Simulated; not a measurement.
# Ba3Sc: a trial structure relaxed, part 2 of 4

Where does Ba3Sc go from the start given, Cu3Au (L1_2) type (Pm-3m, No. 221)?

DFT PBE, scalar-relativistic, plane waves, PAW. The steps go on from the part before.

### Step 3. A loose first relaxation

File input.yaml:

```yaml
crystal:
  lattice:
    - [5.0565769302, 0.0, 0.0]
    - [0.0, 5.0565769302, 0.0]
    - [0.0, 0.0, 5.0565769302]
  atoms:
    - { symbol: Ba, position: [0.0, 0.5, 0.5] }
    - { symbol: Ba, position: [0.5, 0.0, 0.5] }
    - { symbol: Ba, position: [0.5, 0.5, 0.0] }
    - { symbol: Sc, position: [0.0, 0.0, 0.0] }
basis:
  ecutwfc: 420
kpoints:
  mp_grid: { grid: [4, 4, 4] }
hamiltonian:
  xc: pbe
scf:
  occupations: { method: gaussian, width: 0.1 }
  lower_state_search: "off"
output:
  forces: true
  stress: true
  eigenvalues: true
relax:
  adjacent_minimum: "off"
  f_tol: 0.04
  max_steps: 70
  cell: { stress_tol: 0.4 }
```

The run is started by

```bash
dft run input.yaml --threads 1 --pin off --max-ram 2560MiB --backend cpu --events-out ev --progress --plain --runs-dir out
```

Log:

```text
Warning: RAYON_NUM_THREADS=1 ignored (pool sized by the plan → 1); use --threads N
Engine: dft, aarch64-unknown-linux-gnu
Pseudopotentials: kind: paw
Pseudopotential: Ba, paw, valence charge 10, recommended cutoff 420 eV (normal), Ba.paw
Pseudopotential: Sc, paw, valence charge 11, recommended cutoff 420 eV (normal), Sc.paw
Functional definition: PBE
  parameter kappa = 0.804
  parameter beta = 0.06672455060314922
  exchange = pbe_x(kappa = kappa, mu = beta*pi^2/3)
  correlation = pbe_c(beta = beta)
Crystal: 4 atoms, lattice volume = 129.291 Å³
Basis set: ecut = 420 eV, 2517 PW (Γ), exchange–correlation on 72×72×72 points (8 copies of the dense FFT grid, shifted against one another)
Bands: 25, of which v1, the nominal top of the filled ones, is band 21 counted from 1 (20 counted from 0)
Symmetry: 48 space group operations
Space group: Pm-3m (ITA 221), of the structure as read, at distance tolerance 5.1e-5 Å
k-points: 10 of 64
Non-local potential: Ba, projectors of the file, l = 0: 3, l = 1: 2, l = 2: 2, l = 3: 2
Non-local potential: Sc, projectors of the file, l = 0: 3, l = 1: 2, l = 2: 3, l = 3: 1
PAW form: soft (Blöchl's): semilocal exchange-correlation on the pseudo side does not see the compensation charge
PAW one-centre angular grid: Ba, 194 points (default); XC on 64 Gauss nodes
PAW one-centre angular grid: Sc, 590 points (default); XC on 64 Gauss nodes
Initial density: superposition of atomic densities (neutral atoms: chi_scale 0, normalization atom), corrected by the library's trained network
Initial wavefunctions: pseudopotential atomic-orbital guess
Functional: x = pbe(κ = 0.804, μ = 0.2195149727645171), c = pbe(β = 0.06672455060314922)
SCF iter   1: F=—  HF=-19981.809740 eV  |F-HF|=—  |Δ(HF+E_count)|=         —  Δρ=6.84e-3  dr2=1.70e-1  ethr=1.77e-3  ⟨swp⟩=6.6  Hψ=1302  notcnv=0
preconditioner: auto → Kerker (q_TF=auto, 2.253 Å⁻¹)  [metal: Δε(μ)=0.053 eV  Ē_g=9.908 eV  σ=0.100 eV  W_gap=0.29  n_scr=26 (ndim 8)  ℏωp=17.0 eV  f_vac=0.000  D(μ)=8.35/eV (n_scr^D=80)]
SCF iter   2: F=—  HF=-19981.795983 eV  |F-HF|=—  |Δ(HF+E_count)|=   1.38e-2  Δρ=2.68e-3  dr2=1.65e-2  ethr=4.15e-4  ⟨swp⟩=1.9  Hψ=356  notcnv=0  defer=2
SCF iter   3: F=—  HF=-19981.795220 eV  |F-HF|=—  |Δ(HF+E_count)|=   7.63e-4  Δρ=1.02e-3  dr2=1.99e-3  ethr=4.02e-5  ⟨swp⟩=1.8  Hψ=273  notcnv=0  defer=2
SCF iter   4: F=—  HF=-19981.795125 eV  |F-HF|=—  |Δ(HF+E_count)|=   9.48e-5  Δρ=1.68e-4  dr2=5.40e-5  ethr=4.84e-6  ⟨swp⟩=2.0  Hψ=423  notcnv=0  defer=2
SCF iter   5: F=—  HF=-19981.795088 eV  |F-HF|=—  |Δ(HF+E_count)|=   3.71e-5  Δρ=3.93e-5  dr2=4.21e-6  ethr=1.32e-7  ⟨swp⟩=2.0  Hψ=304  notcnv=0  defer=2
SCF iter   6: F=-19981.795088 eV  HF=-19981.795088 eV  |F-HF|=2.61e-8  |Δ(HF+E_count)|=   1.17e-7  Δρ=8.14e-6  dr2=6.78e-8  ethr=2.44e-10  ⟨swp⟩=8.0  Hψ=1532  notcnv=0
SCF 1 converged in 6 iterations: F = -19981.795088 eV  dr2 = 6.78e-8
relax step   1: F+E_penalty+E_count = -19981.79508829 eV  Δ(F+E_penalty+E_count) = +0.000e0 eV  max|allowed force component| = 1.019e-29 eV/Å  Δτ_max = 0.0000 Å  P = +8.240 GPa  Ω = 129.291 Å³  (6 SCF iters, dr2 threshold 1.00e-7 eV, accepted)
Crystal: 4 atoms, lattice volume = 149.137 Å³
Basis set: ecut = 420 eV, 2945 PW (Γ), exchange–correlation on 72×72×72 points (8 copies of the dense FFT grid, shifted against one another)
Initial density: handed on by an earlier stage of this run
Initial wavefunctions: those handed on with the density
iter 1 solved again at ethr=2.02e-4 eV; its pass at ethr=3.10e-3 eV (dr2=8.28e-2 eV) is discarded
SCF iter   1: F=—  HF=-19982.604458 eV  |F-HF|=—  |Δ(HF+E_count)|=         —  Δρ=6.41e-3  dr2=8.47e-2  ethr=2.02e-4  ⟨swp⟩=1.8  Hψ=1753  notcnv=0
preconditioner: auto → Kerker (q_TF=auto, 2.200 Å⁻¹)  [metal: Δε(μ)=0.025 eV  Ē_g=9.798 eV  σ=0.100 eV  W_gap=0.14  n_scr=26 (ndim 8)  ℏωp=15.8 eV  f_vac=0.000  D(μ)=12.17/eV (n_scr^D=146)]
SCF iter   2: F=—  HF=-19982.586655 eV  |F-HF|=—  |Δ(HF+E_count)|=   1.78e-2  Δρ=3.86e-3  dr2=3.23e-2  ethr=2.02e-4  ⟨swp⟩=1.3  Hψ=289  notcnv=0
SCF iter   3: F=—  HF=-19982.576669 eV  |F-HF|=—  |Δ(HF+E_count)|=   9.99e-3  Δρ=6.51e-4  dr2=5.25e-4  ethr=7.87e-5  ⟨swp⟩=2.1  Hψ=440  notcnv=0
SCF iter   4: F=—  HF=-19982.576731 eV  |F-HF|=—  |Δ(HF+E_count)|=   6.21e-5  Δρ=2.21e-4  dr2=8.87e-5  ethr=1.28e-6  ⟨swp⟩=2.1  Hψ=464  notcnv=0
SCF iter   5: F=—  HF=-19982.576706 eV  |F-HF|=—  |Δ(HF+E_count)|=   2.45e-5  Δρ=6.93e-5  dr2=1.37e-5  ethr=2.16e-7  ⟨swp⟩=1.4  Hψ=303  notcnv=0
SCF iter   6: F=—  HF=-19982.576708 eV  |F-HF|=—  |Δ(HF+E_count)|=   1.52e-6  Δρ=1.61e-5  dr2=5.91e-7  ethr=3.33e-8  ⟨swp⟩=2.3  Hψ=439  notcnv=0
SCF iter   7: F=-19982.576708 eV  HF=-19982.576708 eV  |F-HF|=1.86e-8  |Δ(HF+E_count)|=   1.45e-7  Δρ=3.72e-6  dr2=3.69e-8  ethr=9.76e-10  ⟨swp⟩=8.6  Hψ=1476  notcnv=0
SCF 2 converged in 7 iterations: F = -19982.576708 eV  dr2 = 3.69e-8
relax step   2: F+E_penalty+E_count = -19982.57670772 eV  Δ(F+E_penalty+E_count) = -7.816e-1 eV  max|allowed force component| = 2.892e-30 eV/Å  Δτ_max = 0.0000 Å  P = +4.623 GPa  Ω = 149.137 Å³  energy of the carried Pulay correction = -7.020e-4 eV  (7 SCF iters, dr2 threshold 4.00e-7 eV, accepted)
Crystal: 4 atoms, lattice volume = 170.916 Å³
Basis set: ecut = 420 eV, 3287 PW (Γ), exchange–correlation on 72×72×72 points (8 copies of the dense FFT grid, shifted against one another)
iter 1 solved again at ethr=1.49e-3 eV; its pass at ethr=3.10e-3 eV (dr2=6.10e-1 eV) is discarded
SCF iter   1: F=—  HF=-19983.054234 eV  |F-HF|=—  |Δ(HF+E_count)|=         —  Δρ=1.08e-2  dr2=6.11e-1  ethr=1.49e-3  ⟨swp⟩=1.5  Hψ=1726  notcnv=0
preconditioner: auto → Kerker (q_TF=auto, 2.151 Å⁻¹)  [metal: Δε(μ)=0.025 eV  Ē_g=9.711 eV  σ=0.100 eV  W_gap=0.14  n_scr=26 (ndim 8)  ℏωp=14.8 eV  f_vac=0.000  D(μ)=14.20/eV (n_scr^D=170)]
SCF iter   2: F=—  HF=-19983.008791 eV  |F-HF|=—  |Δ(HF+E_count)|=   4.54e-2  Δρ=3.97e-3  dr2=6.90e-2  ethr=1.49e-3  ⟨swp⟩=2.8  Hψ=426  notcnv=0
SCF iter   3: F=—  HF=-19982.999417 eV  |F-HF|=—  |Δ(HF+E_count)|=   9.37e-3  Δρ=1.12e-3  dr2=4.11e-3  ethr=1.68e-4  ⟨swp⟩=2.0  Hψ=350  notcnv=0
SCF iter   4: F=—  HF=-19982.999271 eV  |F-HF|=—  |Δ(HF+E_count)|=   1.46e-4  Δρ=4.03e-4  dr2=2.69e-4  ethr=1.00e-5  ⟨swp⟩=2.2  Hψ=467  notcnv=0
SCF iter   5: F=—  HF=-19982.999453 eV  |F-HF|=—  |Δ(HF+E_count)|=   1.82e-4  Δρ=2.29e-4  dr2=1.28e-4  ethr=6.55e-7  ⟨swp⟩=2.9  Hψ=512  notcnv=0
SCF iter   6: F=—  HF=-19982.999418 eV  |F-HF|=—  |Δ(HF+E_count)|=   3.46e-5  Δρ=1.05e-4  dr2=2.81e-5  ethr=3.13e-7  ⟨swp⟩=2.3  Hψ=435  notcnv=0
SCF iter   7: F=—  HF=-19982.999410 eV  |F-HF|=—  |Δ(HF+E_count)|=   8.10e-6  Δρ=2.22e-5  dr2=1.14e-6  ethr=6.85e-8  ⟨swp⟩=2.3  Hψ=425  notcnv=0
SCF iter   8: F=-19982.999410 eV  HF=-19982.999410 eV  |F-HF|=9.24e-9  |Δ(HF+E_count)|=   5.07e-7  Δρ=2.82e-6  dr2=1.56e-8  ethr=9.76e-10  ⟨swp⟩=8.9  Hψ=1592  notcnv=0
SCF 3 converged in 8 iterations: F = -19982.999410 eV  dr2 = 1.56e-8
relax step   3: F+E_penalty+E_count = -19982.99940986 eV  Δ(F+E_penalty+E_count) = -4.227e-1 eV  max|allowed force component| = 3.928e-30 eV/Å  Δτ_max = 0.0000 Å  P = +1.862 GPa  Ω = 170.916 Å³  energy of the carried Pulay correction = -1.367e-3 eV  (8 SCF iters, dr2 threshold 4.00e-7 eV, accepted)
Crystal: 4 atoms, lattice volume = 189.529 Å³
Basis set: ecut = 420 eV, 3743 PW (Γ), exchange–correlation on 72×72×72 points (8 copies of the dense FFT grid, shifted against one another)
iter 1 solved again at ethr=1.43e-3 eV; its pass at ethr=3.10e-3 eV (dr2=5.84e-1 eV) is discarded
SCF iter   1: F=—  HF=-19983.164937 eV  |F-HF|=—  |Δ(HF+E_count)|=         —  Δρ=9.70e-3  dr2=5.96e-1  ethr=1.43e-3  ⟨swp⟩=1.8  Hψ=1613  notcnv=0
preconditioner: auto → Kerker (q_TF=auto, 2.114 Å⁻¹)  [metal: Δε(μ)=0.027 eV  Ē_g=1.284 eV  σ=0.100 eV  W_gap=0.15  n_scr=26 (ndim 8)  ℏωp=8.1 eV  f_vac=0.000  D(μ)=11.92/eV (n_scr^D=122)]
SCF iter   2: F=—  HF=-19983.127893 eV  |F-HF|=—  |Δ(HF+E_count)|=   3.70e-2  Δρ=2.63e-3  dr2=4.08e-2  ethr=1.43e-3  ⟨swp⟩=2.7  Hψ=363  notcnv=0
SCF iter   3: F=—  HF=-19983.123220 eV  |F-HF|=—  |Δ(HF+E_count)|=   4.67e-3  Δρ=7.96e-4  dr2=2.41e-3  ethr=9.95e-5  ⟨swp⟩=2.1  Hψ=375  notcnv=0
SCF iter   4: F=—  HF=-19983.123054 eV  |F-HF|=—  |Δ(HF+E_count)|=   1.66e-4  Δρ=2.73e-4  dr2=2.91e-4  ethr=5.89e-6  ⟨swp⟩=2.4  Hψ=432  notcnv=0
SCF iter   5: F=—  HF=-19983.123542 eV  |F-HF|=—  |Δ(HF+E_count)|=   4.88e-4  Δρ=5.09e-5  dr2=1.05e-5  ethr=7.09e-7  ⟨swp⟩=2.1  Hψ=442  notcnv=0
SCF iter   6: F=—  HF=-19983.123542 eV  |F-HF|=—  |Δ(HF+E_count)|=   3.72e-7  Δρ=3.49e-5  dr2=5.11e-6  ethr=2.56e-8  ⟨swp⟩=2.6  Hψ=405  notcnv=0
SCF iter   7: F=-19983.123541 eV  HF=-19983.123541 eV  |F-HF|=1.39e-7  |Δ(HF+E_count)|=   5.92e-7  Δρ=6.21e-6  dr2=1.79e-7  ethr=9.76e-10  ⟨swp⟩=7.9  Hψ=1637  notcnv=0
SCF 4 converged in 7 iterations: F = -19983.123541 eV  dr2 = 1.79e-7
relax step   4: F+E_penalty+E_count = -19983.12354134 eV  Δ(F+E_penalty+E_count) = -1.241e-1 eV  max|allowed force component| = 3.731e-30 eV/Å  Δτ_max = 0.0000 Å  P = +0.364 GPa  Ω = 189.529 Å³  energy of the carried Pulay correction = -1.864e-3 eV  (7 SCF iters, dr2 threshold 4.00e-7 eV, accepted)
Basis set: ecut = 420 eV, 3743 PW (Γ), exchange–correlation on 80×80×80 points (8 copies of the dense FFT grid, shifted against one another)
Initial wavefunctions: pseudopotential atomic-orbital guess (no wavefunctions were taken with the density)
iter 1 solved again at ethr=1.56e-7 eV; its pass at ethr=3.10e-3 eV (dr2=6.40e-5 eV) is discarded
SCF iter   1: F=—  HF=-19983.137883 eV  |F-HF|=—  |Δ(HF+E_count)|=         —  Δρ=3.59e-4  dr2=3.62e-5  ethr=1.56e-7  ⟨swp⟩=4.0  Hψ=2177  notcnv=0
preconditioner: auto → Kerker (q_TF=auto, 2.114 Å⁻¹)  [metal: Δε(μ)=0.099 eV  Ē_g=1.326 eV  σ=0.100 eV  W_gap=0.44  n_scr=26 (ndim 8)  ℏωp=8.1 eV  f_vac=0.000  D(μ)=12.25/eV (n_scr^D=122)]
SCF iter   2: F=—  HF=-19983.137901 eV  |F-HF|=—  |Δ(HF+E_count)|=   1.78e-5  Δρ=1.88e-4  dr2=9.76e-6  ethr=8.83e-8  ⟨swp⟩=2.9  Hψ=465  notcnv=0
SCF iter   3: F=—  HF=-19983.137930 eV  |F-HF|=—  |Δ(HF+E_count)|=   2.92e-5  Δρ=2.16e-5  dr2=6.02e-7  ethr=2.38e-8  ⟨swp⟩=2.0  Hψ=449  notcnv=0
SCF iter   4: F=—  HF=-19983.137929 eV  |F-HF|=—  |Δ(HF+E_count)|=   1.38e-6  Δρ=3.63e-6  dr2=3.85e-8  ethr=1.47e-9  ⟨swp⟩=2.5  Hψ=442  notcnv=0
iter 5 did not close the SCF: its close was put off for the readings that it lacked (scf_convergence_deferred on its scf_iter line)
SCF iter   5: F=-19983.137929 eV  HF=-19983.137929 eV  |F-HF|=2.40e-10  |Δ(HF+E_count)|=   1.60e-8  Δρ=5.23e-7  dr2=6.65e-10  ethr=9.38e-11  ⟨swp⟩=2.1  Hψ=332  notcnv=0
SCF iter   6: F=-19983.137929 eV  HF=-19983.137929 eV  |F-HF|=3.64e-12  |Δ(HF+E_count)|=  3.53e-10  Δρ=9.19e-8  dr2=2.75e-11  ethr=1.62e-12  ⟨swp⟩=3.0  Hψ=1054  notcnv=0
SCF 5 converged in 6 iterations: F = -19983.137929 eV  dr2 = 2.75e-11
relax step   5: F+E_penalty+E_count = -19983.13792870 eV  Δ(F+E_penalty+E_count) = -1.439e-2 eV  max|allowed force component| = 1.874e-30 eV/Å  Δτ_max = 0.0000 Å  P = +0.511 GPa  Ω = 189.529 Å³  stress off target by 5.11e-1 GPa  SCF on the basis re-selected at this cell (its energy is not comparable with the rows above)  (6 SCF iters)
basis re-selected at this cell: Δ(F+E_penalty+E_count) = -1.439e-2 eV, ΔP = +0.147 GPa vs the last step (what re-selecting the basis moved, of the pressure what is left beyond the Pulay correction that the steps carried, after the strain that the cell walked since its last selection, with what the two solves' SCF thresholds leave and, on support functions, any second-order correction that the steps lacked; it is no measure of the basis error at this ecutwfc). The dense FFT grid was sized anew with the basis: this SCF ran on 40×40×40 points, the steps before it on 36×36×36, so part of this shift can come from that change (see relax.cell in the input reference). This SCF's stress stands 5.11e-1 GPa from its target on what of the cell is left free (relax.cell.stress_tol is 4.00e-1 GPa) and its largest allowed force component is 1.87e-30 eV/Å (relax.f_tol is 4.00e-2 eV/Å): not within both, so this SCF does not close the relaxation
Crystal: 4 atoms, lattice volume = 196.775 Å³
Basis set: ecut = 420 eV, 3887 PW (Γ), exchange–correlation on 80×80×80 points (8 copies of the dense FFT grid, shifted against one another)
iter 1 solved again at ethr=1.48e-4 eV; its pass at ethr=3.10e-3 eV (dr2=6.08e-2 eV) is discarded
SCF iter   1: F=—  HF=-19983.155104 eV  |F-HF|=—  |Δ(HF+E_count)|=         —  Δρ=3.10e-3  dr2=6.27e-2  ethr=1.48e-4  ⟨swp⟩=1.0  Hψ=1433  notcnv=0
preconditioner: auto → Kerker (q_TF=auto, 2.101 Å⁻¹)  [metal: Δε(μ)=0.009 eV  Ē_g=1.290 eV  σ=0.100 eV  W_gap=0.05  n_scr=26 (ndim 8)  ℏωp=7.9 eV  f_vac=0.000  D(μ)=11.76/eV (n_scr^D=122)]
SCF iter   2: F=—  HF=-19983.150892 eV  |F-HF|=—  |Δ(HF+E_count)|=   4.21e-3  Δρ=7.75e-4  dr2=3.65e-3  ethr=1.48e-4  ⟨swp⟩=1.8  Hψ=290  notcnv=0
SCF iter   3: F=—  HF=-19983.150602 eV  |F-HF|=—  |Δ(HF+E_count)|=   2.90e-4  Δρ=2.30e-4  dr2=1.60e-4  ethr=8.89e-6  ⟨swp⟩=2.0  Hψ=385  notcnv=0
SCF iter   4: F=—  HF=-19983.150528 eV  |F-HF|=—  |Δ(HF+E_count)|=   7.39e-5  Δρ=3.71e-5  dr2=4.96e-6  ethr=3.91e-7  ⟨swp⟩=2.5  Hψ=457  notcnv=0
iter 5 did not close the SCF: its close was put off for the readings that it lacked (scf_convergence_deferred on its scf_iter line)
SCF iter   5: F=-19983.150528 eV  HF=-19983.150529 eV  |F-HF|=1.83e-7  |Δ(HF+E_count)|=   3.14e-7  Δρ=9.20e-6  dr2=3.91e-7  ethr=1.21e-8  ⟨swp⟩=2.0  Hψ=348  notcnv=0
SCF iter   6: F=-19983.150529 eV  HF=-19983.150529 eV  |F-HF|=6.94e-9  |Δ(HF+E_count)|=   7.81e-9  Δρ=2.05e-6  dr2=1.66e-8  ethr=9.53e-10  ⟨swp⟩=4.9  Hψ=1309  notcnv=0
SCF 6 converged in 6 iterations: F = -19983.150529 eV  dr2 = 1.66e-8
relax step   6: F+E_penalty+E_count = -19983.15052853 eV  Δ(F+E_penalty+E_count) = -1.260e-2 eV  max|allowed force component| = 1.065e-29 eV/Å  Δτ_max = 0.0000 Å  P = +0.060 GPa  Ω = 196.775 Å³  energy of the carried Pulay correction = -2.246e-4 eV  (6 SCF iters, dr2 threshold 4.00e-7 eV, accepted)
iter 1 solved again at ethr=4.98e-8 eV; its pass at ethr=3.10e-3 eV (dr2=2.04e-5 eV) is discarded
SCF iter   1: F=—  HF=-19983.150784 eV  |F-HF|=—  |Δ(HF+E_count)|=         —  Δρ=2.15e-5  dr2=1.24e-7  ethr=4.98e-8  ⟨swp⟩=4.4  Hψ=2210  notcnv=0
preconditioner: auto → Kerker (q_TF=auto, 2.101 Å⁻¹)  [metal: Δε(μ)=0.103 eV  Ē_g=1.303 eV  σ=0.100 eV  W_gap=0.45  n_scr=26 (ndim 8)  ℏωp=7.9 eV  f_vac=0.000  D(μ)=11.71/eV (n_scr^D=122)]
SCF iter   2: F=—  HF=-19983.150724 eV  |F-HF|=—  |Δ(HF+E_count)|=   6.01e-5  Δρ=1.10e-5  dr2=3.11e-8  ethr=3.02e-10  ⟨swp⟩=2.2  Hψ=459  notcnv=0
iter 3 did not close the SCF: its close was put off for the readings that it lacked (scf_convergence_deferred on its scf_iter line)
SCF iter   3: F=-19983.150724 eV  HF=-19983.150724 eV  |F-HF|=2.73e-10  |Δ(HF+E_count)|=   2.19e-7  Δρ=8.39e-7  dr2=1.45e-9  ethr=7.59e-11  ⟨swp⟩=2.0  Hψ=309  notcnv=0
iter 4 did not close the SCF: its close was put off for the readings that it lacked (scf_convergence_deferred on its scf_iter line)
SCF iter   4: F=-19983.150724 eV  HF=-19983.150724 eV  |F-HF|=2.18e-11  |Δ(HF+E_count)|=  2.58e-10  Δρ=2.24e-7  dr2=2.03e-10  ethr=3.53e-12  ⟨swp⟩=1.7  Hψ=281  notcnv=0
iter 5 did not close the SCF: its close was put off for the readings that it lacked (scf_convergence_deferred on its scf_iter line)
SCF iter   5: F=-19983.150724 eV  HF=-19983.150724 eV  |F-HF|=1.09e-11  |Δ(HF+E_count)|=  1.46e-11  Δρ=5.93e-8  dr2=1.15e-11  ethr=1.00e-12  ⟨swp⟩=1.9  Hψ=259  notcnv=0
SCF iter   6: F=-19983.150724 eV  HF=-19983.150724 eV  |F-HF|=7.28e-12  |Δ(HF+E_count)|=    0.00e0  Δρ=1.07e-8  dr2=7.07e-13  ethr=1.00e-12  ⟨swp⟩=2.2  Hψ=750  notcnv=0
SCF 7 converged in 6 iterations: F = -19983.150724 eV  dr2 = 7.07e-13
relax step   7: F+E_penalty+E_count = -19983.15072416 eV  Δ(F+E_penalty+E_count) = -1.956e-4 eV  max|allowed force component| = 5.719e-30 eV/Å  Δτ_max = 0.0000 Å  P = +0.060 GPa  Ω = 196.775 Å³  stress off target by 5.95e-2 GPa  SCF on the basis re-selected at this cell (its energy is not comparable with the rows above)  (6 SCF iters)
basis re-selected at this cell: Δ(F+E_penalty+E_count) = -1.956e-4 eV, ΔP = -0.001 GPa vs the last step (what re-selecting the basis moved, of the pressure what is left beyond the Pulay correction that the steps carried, after the strain that the cell walked since its last selection, with what the two solves' SCF thresholds leave and, on support functions, any second-order correction that the steps lacked; it is no measure of the basis error at this ecutwfc). This SCF's stress stands 5.95e-2 GPa from its target on what of the cell is left free (relax.cell.stress_tol is 4.00e-1 GPa) and its largest allowed force component is 5.72e-30 eV/Å (relax.f_tol is 4.00e-2 eV/Å): within both
SCF converged after 6 iterations
Free energy (F): -19983.150724 eV
Harris-Foulkes:  -19983.150724 eV  (|F-HF|=7.28e-12)
Internal energy: -19983.092155 eV  (E = F + TS)
E sigma→0 (E₀):  -19983.121440 eV
Entropy (-TS):   -0.058569 eV (-14.642 meV/atom)
Fermi energy:    6.843102 eV
--- Per-component energies (eV) ---
  E_band       = -419.472829
  E_kinetic    = 759.319860
  E_local      = -2067.718196  (includes V_loc(G=0)·N_el)
  E_nonlocal   = 256.312628
  E_hartree    = 692.796094
  E_xc         = -603.362280
  E_vxc        = -529.359220  (∫ρ·V_xc dr)
  E_paw        = -16633.289268  (= ΣΔE_a)
  E_vpaw       = -223.620071  (= ΣTr[D̂ρ^β])
  E_aug_tail   = 0.000004  (compensation charges beyond the density's cutoff)
  E_ewald      = -2387.150997
  E_smearing   = -0.058569  (= −TS)
  E_closure    = 0.000000  (closes the sum)
  Σ components = -19983.150724   (vs F -19983.150724, Δ=0.00e0)
--- Forces (eV/Å), atoms counted from 1 ---
  atom   1  Ba    -0.00000000    -0.00000000     0.00000000
  atom   2  Ba    -0.00000000    -0.00000000     0.00000000
  atom   3  Ba    -0.00000000     0.00000000     0.00000000
  atom   4  Sc    -0.00000000     0.00000000     0.00000000
  max |Σ_I F_I| component: 2.93e-30 eV/Å
--- Stress (GPa, compression-positive) ---
        0.059536       0.000000      -0.000000
        0.000000       0.059536       0.000000
       -0.000000       0.000000       0.059536
  P = ⅓ Tr σ = 0.0595 GPa (0.595 kbar)
--- Band table (eV; the first three rows and the last of 10) ---
  k-point 0: bands = ["-43.8424", "-22.4361", "-22.4361", "-22.4361", "-21.6069", "-21.4933", "-21.4933", "-7.1236", "-7.1236", "-7.1236", "-6.6760", "-6.6760", "-6.6760", "-6.4841", "-6.4841", "-6.4841", "3.6287", "5.4934", "6.0616", "6.0616", "6.5312", "6.5312", "6.5312", "8.2325", "8.2325"]
  k-point 1: bands = ["-43.8424", "-22.4364", "-22.4361", "-22.4361", "-21.5922", "-21.5078", "-21.4932", "-7.0751", "-7.0751", "-7.0456", "-6.6994", "-6.6994", "-6.6858", "-6.5958", "-6.5175", "-6.5175", "4.0380", "5.7521", "6.1064", "6.3825", "6.7102", "6.7552", "6.7552", "7.9138", "7.9378"]
  k-point 2: bands = ["-43.8424", "-22.4368", "-22.4361", "-22.4361", "-21.5684", "-21.5313", "-21.4930", "-7.0100", "-7.0100", "-6.8441", "-6.8305", "-6.7442", "-6.7442", "-6.6955", "-6.5460", "-6.5460", "4.8753", "5.2732", "6.4979", "6.7919", "7.0562", "7.3013", "7.3013", "7.3814", "7.3814"]
  k-point 9: bands = ["-43.8424", "-22.4362", "-22.4362", "-22.4362", "-21.5305", "-21.5305", "-21.5305", "-7.3894", "-7.0365", "-7.0365", "-7.0365", "-6.5372", "-6.5372", "-6.4596", "-6.4596", "-6.4596", "4.8489", "6.0289", "6.0289", "6.0289", "7.6286", "7.6286", "7.7753", "7.7753", "7.7753"]
--- Relaxed structure (5 steps of the walk, 5 accepted, 2 SCFs on fresh bases) ---
  F+E_penalty+E_count = -19983.15072416 eV   max|allowed force component| = 5.719e-30 eV/Å   (the final SCF, on the basis selected at the relaxed cell)
  cell:  # Å, volume = 196.7754 Å³
    - [5.816435419441576, -3.735501621301076e-33, -2.2469182684517754e-33]
    - [-3.221920302797813e-33, 5.816435419441577, 0.0]
    - [-1.9901276092001438e-33, 0.0, 5.816435419441577]
  atoms:
    - { symbol: Ba, position: [-3.253317775131069e-35, 0.5000000000000001, 0.5000000000000001] }
    - { symbol: Ba, position: [0.5, -2.3804764207775095e-36, 0.5000000000000001] }
    - { symbol: Ba, position: [0.5, 0.5000000000000001, -3.570714631231159e-36] }
    - { symbol: Sc, position: [-1.3489366384607586e-35, -1.98373035057446e-37, 4.3642067715139155e-36] }
```

It took 28 s on 1 thread of Arm Neoverse V1, shared host; peak memory 0.41 GiB.

Relaxation path:

```
step  energy from step 1 (eV/cell)  largest force component (eV/Å)  pressure (GPa)  volume (Å³)
   1                        0.0000                          0.0000            8.24       129.29
   2                       -0.7816                          0.0000            4.62       149.14
   3                       -1.2043                          0.0000            1.86       170.92
   4                       -1.3285                          0.0000            0.36       189.53
   5                       -1.3428                          0.0000            0.51       189.53
   6                       -1.3554                          0.0000            0.06       196.78
   7                       -1.3556                          0.0000            0.06       196.78
```

Step 1 is the start. Steps 5, 7 each repeat the geometry before them on a plane-wave basis chosen anew, so the energy can jump there without any move.

|  | before | after | change |
| --- | --- | --- | --- |
| a (Å) | 5.057 | 5.816 | +15.0 % |
| b (Å) | 5.057 | 5.816 | +15.0 % |
| c (Å) | 5.057 | 5.816 | +15.0 % |
| volume (Å³/atom) | 32.32 | 49.19 | +52.2 % |
| shortest distance (Å) | 3.576 | 4.113 | +15.0 % |
| space group (0.01 Å) | Pm-3m | Pm-3m | same |

Forces and stress were held to the start's 48 operations: a distortion of lower symmetry was not tested.

[end of part 2 of 4]
